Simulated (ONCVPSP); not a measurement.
**Copper: generating and testing an ONCV potential**

Task: generate the file, and judge it by its errors in other configurations, its logarithmic derivatives, its ghosts and its cutoff.

Method: ONCVPSP 4.0.1.1 (patched build), LDA (Perdew-Wang 92), scalar-relativistic.

## 1. The atom and the settings

Typed settings, in words:

| Quantity | Value |
| --- | --- |
| element | copper (Cu, Z = 29) |
| type | optimised norm-conserving Vanderbilt (ONCV) |
| frozen core | [Ar] |
| valence charge | 11 |
| reference configuration | 3d10 4s0.5 (charge +0.5) |
| partial waves | 4s: rc 2.00 bohr, ncon 4, nbas 7, qcut 3.3 1/bohr, 3 projectors, debl 1.8 Ha; p scattering state at 0.15 Ha: rc 1.55 bohr, ncon 4, nbas 8, qcut 4.5 1/bohr, 1 projector; 3d: rc 1.00 bohr, ncon 5, nbas 9, qcut 12.4 1/bohr, 2 projectors, debl 2.4 Ha |
| local potential | polynomial inside 0.65 bohr (lpopt 5, dvloc0 2 Ha) |
| core correction | Teter function fitted to the true core (icmod 2), fcfact 0.25 |

An earlier all-electron run gives the scale for the radii.

All-electron outer shells of the reference configuration (LDA (PZ), scalar-relativistic, ld1.x):

```tsv
shell	level (eV)	outermost node (bohr)	outermost maximum (bohr)
3p	-76.18	0.26	0.62
3d	-9.46	–	0.60
4s	-8.40	0.89	2.19
4p	-3.55	0.97	2.99
```

## 2. The generation run

Input file Cu.dat:

```
# ATOM AND REFERENCE CONFIGURATION
# atsym  z   nc   nv     iexc    psfile
  Cu 29.00    5    2  -001012      upf
#
#   n    l    f
    1    0    2.00
    2    0    2.00
    2    1    6.00
    3    0    2.00
    3    1    6.00
    3    2   10.00
    4    0    0.50
#
# PSEUDOPOTENTIAL AND OPTIMIZATION
# lmax
    2
#
#   l,   rc,      ep,       ncon, nbas, qcut
    0    2.00    0.00    4    7    3.30
    1    1.55    0.15    4    8    4.50
    2    1.00    0.00    5    9   12.40
#
# LOCAL POTENTIAL
# lloc, lpopt,  rc(5),   dvloc0
    4    5    0.65    2.00
#
# VANDERBILT-KLEINMAN-BYLANDER PROJECTORs
# l, nproj, debl
    0    3    1.80
    1    1    3.70
    2    2    2.40
#
# MODEL CORE CHARGE
# icmod, fcfact, rcfact
    2    0.25    1.05
#
# LOG DERIVATIVE ANALYSIS
# epsh1, epsh2, depsh
   -2.00    5.00    0.02
#
# OUTPUT GRID
# rlmax, drl
    6.00    0.01
#
# TEST CONFIGURATIONS
# ncnf
    4
# nvcnf
#   n    l    f
    2
    3    2   10.00
    4    0    1.00
#
    2
    3    2   10.00
    4    0    0.00
#
    2
    3    2    9.00
    4    0    0.00
#
    2
    3    2    7.00
    4    0    0.00
#
```

On the command line:

```console
oncvpsp.x < Cu.dat > Cu.out
```

The output, Cu.out (without the consistency checks and plot data):

```text
ONCVPSP  (Optimized Norm-Conservinng Vanderbilt PSeudopotential)
scalar-relativistic version 4.0.1.1, modified

#   n    l    f        energy (Ha)
    1    0    2.00    -3.2477185E+02
    2    0    2.00    -3.9116353E+01
    2    1    6.00    -3.3826043E+01
    3    0    2.00    -4.3468320E+00
    3    1    6.00    -2.7995362E+00
    3    2   10.00    -3.4780637E-01
    4    0    0.50    -3.0830996E-01

Reference configufation results
  iterations    39
  all-electron total energy (Ha)   -1.65214225D+03

Begin loop to  construct optimized pseudo wave functions
and semi-local pseudopoentials for all angular momenta

   Wellstate for l =  0  n =  6
     eigenvalue =   1.4917
     asymptotic potential =   1.9917
     half-point radius =  4.5645

   Wellstate for l =  0  n =  6
     eigenvalue =   3.2917
     asymptotic potential =   3.7917
     half-point radius =  3.2306

Calculating optimized projector #   1

 for l=   0

    Fraction of norm inside rc  0.272736
    Optimizing pswf for qcut=   3.30 a_B^-1,  ecut=   5.43 Ha
    Residual kinetic energy error=  1.02D-03 Ha

    Energy error per electron        Cutoff
         Ha          eV             Ha
         0.01000     0.27211        3.34
         0.00100     0.02721        5.55
         0.00010     0.00272       21.13
         0.00001     0.00027       28.44

Calculating optimized projector #   2

 for l=   0

    Fraction of norm inside rc  0.118583
    Optimizing pswf for qcut=   3.30 a_B^-1,  ecut=   5.43 Ha
    Residual kinetic energy error=  5.35D-03 Ha

    Energy error per electron        Cutoff
         Ha          eV             Ha
         0.01000     0.27211        5.02
         0.00100     0.02721        9.96
         0.00010     0.00272       27.55
         0.00001     0.00027       43.63

Calculating optimized projector #   3

 for l=   0

    Fraction of norm inside rc  0.129384
    Optimizing pswf for qcut=   3.30 a_B^-1,  ecut=   5.43 Ha
    Residual kinetic energy error=  1.61D-01 Ha

    Energy error per electron        Cutoff
         Ha          eV             Ha
         0.01000     0.27211       12.50
         0.00100     0.02721       44.23
         0.00010     0.00272       55.90
         0.00001     0.00027       62.67

   Wellstate for l =  1  n =  4
     eigenvalue =   0.1500
     asymptotic potential =   0.6500
     half-point radius =  2.8335

Calculating optimized projector #   1

 for l=   1

    Fraction of norm inside rc  0.110960
    Optimizing pswf for qcut=   4.51 a_B^-1,  ecut=  10.16 Ha
    Residual kinetic energy error=  1.28D-02 Ha

    Energy error per electron        Cutoff
         Ha          eV             Ha
         0.01000     0.27211       11.96
         0.00100     0.02721       76.52
         0.00010     0.00272       90.47
         0.00001     0.00027      141.46

   Wellstate for l =  2  n =  5
     eigenvalue =   2.0522
     asymptotic potential =   2.5522
     half-point radius =  3.3141

Calculating optimized projector #   1

 for l=   2

    Fraction of norm inside rc  0.600223
    Optimizing pswf for qcut=  12.40 a_B^-1,  ecut=  76.93 Ha
    Residual kinetic energy error=  3.76D-03 Ha

    Energy error per electron        Cutoff
         Ha          eV             Ha
         0.01000     0.27211       70.08
         0.00100     0.02721      167.01
         0.00010     0.00272      288.46
         0.00001     0.00027      321.58

Calculating optimized projector #   2

 for l=   2

    Fraction of norm inside rc  0.053948
    Optimizing pswf for qcut=  12.40 a_B^-1,  ecut=  76.93 Ha
    Residual kinetic energy error=  1.42D-03 Ha

    Energy error per electron        Cutoff
         Ha          eV             Ha
         0.01000     0.27211       63.66
         0.00100     0.02721       79.46
         0.00010     0.00272      140.89
         0.00001     0.00027      290.11

Construct Vanderbilt / Kleinmman-Bylander projectors

B matrix Hermiticity error, ll=   0
   1   2   -7.0961E-05
   1   3   -1.6262E-04
   2   3   -8.8898E-05

  Orthonormal projector coefficients  2.7305E+01  5.9416E+00  6.5805E-01

B matrix Hermiticity error, ll=   2
   1   2   -2.6096E-04

  Orthonormal projector coefficients -1.4566E+01 -5.9240E+00

Model core correction analysis
  based on d2Exc/dn_idn_j

d2excae - all-electron derivatives

   -2.444242D-02   -8.740053D-03
   -8.733147D-03   -4.224544D-02

d2excps - pseudofunction derivatives with no core correction

   -4.123628D-02   -9.562696D-03
   -9.555660D-03   -4.316653D-02

rms 2nd derivative error    8.429641E-03

amplitude prefactor, scale prefactor
    1.4242    1.6393

d2excps - pseudofunction derivatives with core correction

   -3.465290D-02   -8.873266D-03
   -8.866237D-03   -4.267842D-02

rms 2nd derivative error    5.110697E-03

Pseudoatom total energy  -49.782553

Diagnostic tests using Vanderbilt-Kleinman-Bylander pseudopotentials
  1 or more projectors used as specified by nproj input data

   l    rcore       rmatch      e in        delta e   norm test  slope test

   0   2.0074023   2.0683513  -0.3083100  -0.0000006   1.0000211   1.0000039
   0   2.0074023   2.0683513   1.4916900   0.0000006   1.0001698   1.0001698
   0   2.0074023   2.0683513   3.2916900   0.0000436   1.0002177   1.0002177

   1   1.5521055   1.5992308   0.1500000   0.0000120   1.0000012   1.0000012

   2   1.0029254   1.0333764  -0.3478064  -0.0000023   1.0001359   1.0001354
   2   1.0029254   1.0333764   2.0521936  -0.0000084   1.0004009   1.0004009

 Testing for bound ghosts
   n   l    E NL Schr. Eq   E Basis Diag.   E Cutoff

       0                       -2.822090     64.59  WARNING - GHOST(-)
   1   0       -0.308311       -0.299872     64.59

       1                       -2.409237     90.74  WARNING - GHOST(-)
   2   1       -0.130561       -0.006714     90.74

   3   2       -0.347809       -0.324124    440.27

 Testing for highly-localized positive-energy ghosts
       l    <radius>/rc     E Basis Diag.   E Cutoff

       0        0.905031        7.298757     64.59  WARNING - GHOST(+)

       0        0.919977       49.248379     64.59  WARNING - GHOST(+)

Test configuration 0

   n   l     f        eae           eps        diff
   1   0  2.0000 -324.77185203
   2   0  2.0000  -39.11635318
   2   1  6.0000  -33.82604311
   3   0  2.0000   -4.34683201
   3   1  6.0000   -2.79953617
   3   2 10.0000   -0.34780637   -0.34780871   -2.33D-06
   4   0  0.5000   -0.30830996   -0.30831057   -6.06D-07

    Total energies and differences
      AE_ref= -1.65214225D+03  AE_tst= -1.65214225D+03  dif=  0.00D+00
      PS_ref= -4.97825535D+01  PS_tst= -4.97825535D+01  dif=  4.97D-14
      PSP excitation error= -4.97D-14

Test configuration 1

   n   l     f        eae           eps        diff
   1   0  2.0000 -324.61996195
   2   0  2.0000  -38.96871653
   2   1  6.0000  -33.67802090
   3   0  2.0000   -4.19494765
   3   1  6.0000   -2.64713068
   3   2 10.0000   -0.19566612   -0.19628136   -6.15D-04
   4   0  1.0000   -0.17853985   -0.17819324    3.47D-04

    Total energies and differences
      AE_ref= -1.65214225D+03  AE_tst= -1.65226354D+03  dif= -1.21D-01
      PS_ref= -4.97825535D+01  PS_tst= -4.99037067D+01  dif= -1.21D-01
      PSP excitation error= -1.28D-04

Test configuration 2

   n   l     f        eae           eps        diff
   1   0  2.0000 -324.93950587
   2   0  2.0000  -39.27851046
   2   1  6.0000  -33.98869132
   3   0  2.0000   -4.51415194
   3   1  6.0000   -2.96742625
   3   2 10.0000   -0.51474213   -0.51396767    7.74D-04

    Total energies and differences
      AE_ref= -1.65214225D+03  AE_tst= -1.65195377D+03  dif=  1.88D-01
      PS_ref= -4.97825535D+01  PS_tst= -4.95939148D+01  dif=  1.89D-01
      PSP excitation error= -1.57D-04

Test configuration 3

   n   l     f        eae           eps        diff
   1   0  2.0000 -325.56606652
   2   0  2.0000  -39.91728589
   2   1  6.0000  -34.62600406
   3   0  2.0000   -5.13741963
   3   1  6.0000   -3.58579148
   3   2  9.0000   -1.10195248   -1.10640292   -4.45D-03

    Total energies and differences
      AE_ref= -1.65214225D+03  AE_tst= -1.65115671D+03  dif=  9.86D-01
      PS_ref= -4.97825535D+01  PS_tst= -4.87957480D+01  dif=  9.87D-01
      PSP excitation error= -1.26D-03

Test configuration 4

   n   l     f        eae           eps        diff
   1   0  2.0000 -327.23487989
   2   0  2.0000  -41.63205252
   2   1  6.0000  -36.33650004
   3   0  2.0000   -6.73339776
   3   1  6.0000   -5.16457096
   3   2  7.0000   -2.61863837   -2.67130836   -5.27D-02

    Total energies and differences
      AE_ref= -1.65214225D+03  AE_tst= -1.64750354D+03  dif=  4.64D+00
      PS_ref= -4.97825535D+01  PS_tst= -4.50944900D+01  dif=  4.69D+00
      PSP excitation error= -4.93D-02
```

It took 5.3 s on 1 thread of Neoverse-N1, shared host.

All-electron and pseudo partial waves u(r) = r·R(r), from the program's wave files:

```csv
r (bohr),4s AE,4s PS
0.100,0.0961,0.0068
0.200,0.1407,0.0156
0.300,-0.0373,0.0282
0.400,-0.2006,0.0455
0.500,-0.2726,0.0680
0.600,-0.2605,0.0955
0.700,-0.1926,0.1280
0.800,-0.0956,0.1653
0.900,0.0123,0.2074
1.000,0.1196,0.2541
1.100,0.2200,0.3049
1.200,0.3100,0.3586
1.300,0.3885,0.4130
1.400,0.4552,0.4657
1.500,0.5106,0.5142
1.600,0.5555,0.5563
1.700,0.5908,0.5909
1.800,0.6175,0.6175
1.900,0.6367,0.6367
2.000,0.6491,0.6491
2.100,0.6558,0.6557
2.200,0.6574,0.6574
2.300,0.6547,0.6547
2.400,0.6483,0.6483
2.500,0.6389,0.6389
2.600,0.6269,0.6269
```

Densities times 4π (e/bohr³); a dash where the program caps the true core:

```csv
r (bohr),pseudo valence,true core,model core
0.100,0.5835,–,12.38
0.300,23.82,191.1,11.05
0.500,40.77,47.91,8.781
0.700,20.98,24.65,6.177
0.900,9.134,9.366,3.813
1.100,4.581,3.171,2.036
1.300,2.412,1.037,0.9188
1.500,1.337,0.3376,0.3376
1.700,0.7782,0.1106,0.09406
1.900,0.4719,0.03666,0.01695
2.100,0.296,0.01229,0.001115
2.300,0.1907,0.004168,6.01e-05
2.500,0.1255,0.001428,0.0002645
```

## 3. Transferability, from the output's test configurations

The tests as a table, with energies relative to 3d10 4s0.5.

| valence configuration | charge | ΔE all-electron (eV) | error AE − PS (meV) |
| --- | --- | --- | --- |
| 3d10 4s1 | 0 | -3.300 | -3.5 |
| 3d10 4s0 | +1 | 5.129 | -4.3 |
| 3d9 4s0 | +2 | 26.818 | -34 |
| 3d7 4s0 | +4 | 126.227 | -1342 |

## 4. Does it scatter like the atom?

Taken from the files of the generation run. The phase is arctan(r·R′/R) of the radial function R, unwrapped, with energies in Ha. A pole is an energy at which the radial function vanishes at the test radius. The pseudo phase is shifted by a multiple of π to meet the all-electron one at the reference energy. Levels narrower than the energy grid can be missing from the poles. The last column is the largest difference on the grid between −0.5 and +0.5 Ha.

| channel | radius (bohr) | reference (Ha) | poles AE | poles PS | window around the reference with phases within 0.05 rad (Ha) | largest difference near zero (rad) |
| --- | --- | --- | --- | --- | --- | --- |
| s | 2.03 | -0.31 | 1.67 | 1.67 | the whole range | 0.000 |
| p | 1.57 | 0.15 | none | 3.92 | below 0.9 | 0.007 |
| d | 1.01 | -0.35 | 1.76 | 1.76 | the whole range | 0.000 |

Phases (rad) along the scan:

```csv
E (Ha),p AE,p PS,d AE,d PS
-1.98,1.320,1.311,0.234,0.234
-1.62,1.246,1.223,-0.069,-0.069
-1.26,1.174,1.151,-0.406,-0.406
-0.90,1.089,1.071,-0.713,-0.713
-0.54,0.978,0.967,-0.953,-0.953
-0.18,0.819,0.815,-1.129,-1.129
0.18,0.576,0.576,-1.259,-1.259
0.54,0.207,0.195,-1.357,-1.357
0.90,-0.252,-0.303,-1.434,-1.434
1.26,-0.655,-0.738,-1.498,-1.498
1.62,-0.928,-1.020,-1.551,-1.551
1.98,-1.102,-1.197,-1.599,-1.599
2.34,-1.219,-1.313,-1.642,-1.642
2.70,-1.300,-1.396,-1.683,-1.683
3.06,-1.361,-1.459,-1.723,-1.723
3.42,-1.408,-1.510,-1.763,-1.763
3.78,-1.446,-1.555,-1.804,-1.804
4.14,-1.478,-1.596,-1.849,-1.849
4.50,-1.505,-1.635,-1.898,-1.898
4.86,-1.530,-1.676,-1.954,-1.954
```

## 5. Plane-wave cutoff and ghosts

From the same output: the cutoffs (Ha) at which the residual kinetic energy of the hardest occupied pseudo-wave falls to 1 and 0.1 mHa per electron are 167 Ha and 288 Ha.

The program's own ghost test: GHOST(-) flagged for s at -76.8 eV, p at -65.6 eV; GHOST(+) flagged for s at 198.6 eV, s at 1340.1 eV.

Cutoff (Ha) at which the first wave of each channel reaches a given error (Ha per electron):

```csv
error,s,p,d
1.0e-02,3.3,12.0,70.1
3.2e-03,4.4,48.5,79.1
1.0e-03,5.5,76.5,167.0
3.2e-04,10.3,84.1,262.7
1.0e-04,21.1,90.5,288.5
3.2e-05,25.5,113.1,305.7
1.0e-05,28.4,141.5,321.6
```

## 6. Results

```
                                                quantity                           value
  cutoffs for 1 and 0.1 mHa per electron, occupied waves               167 Ha and 288 Ha
                                            bound ghosts  s at -76.79 eV, p at -65.56 eV
                                          GHOST(+) flags       s at 199 eV, s at 1340 eV
                            largest test error (AE − PS)          -1342 meV, for 3d7 4s0
largest phase difference near zero energy, channels read                       0.007 rad
 rms error of d²Exc/dn², without and with the model core               8.43 and 5.11 mHa
```

In words: It has a bound ghost (s, p), a state that the atom doesn't have, and that rules the file out. By total energies transferability is poor: the largest error is 1342 meV on 126.2 eV, for 3d7 4s0. That test lies far up in energy; among those under 40 eV, nearer to bonding, the largest error is 34 meV. The potential is very hard: the looser tolerance needs 167 Ha. At the looser tolerance the 3d wave is the slowest; 4s needs 6 Ha. Near zero energy the phases of the channels with partial waves agree within 0.007 rad. The program also flags highly localised states, GHOST(+) (s). These are tests on the free atom; a crystal test is still owed.
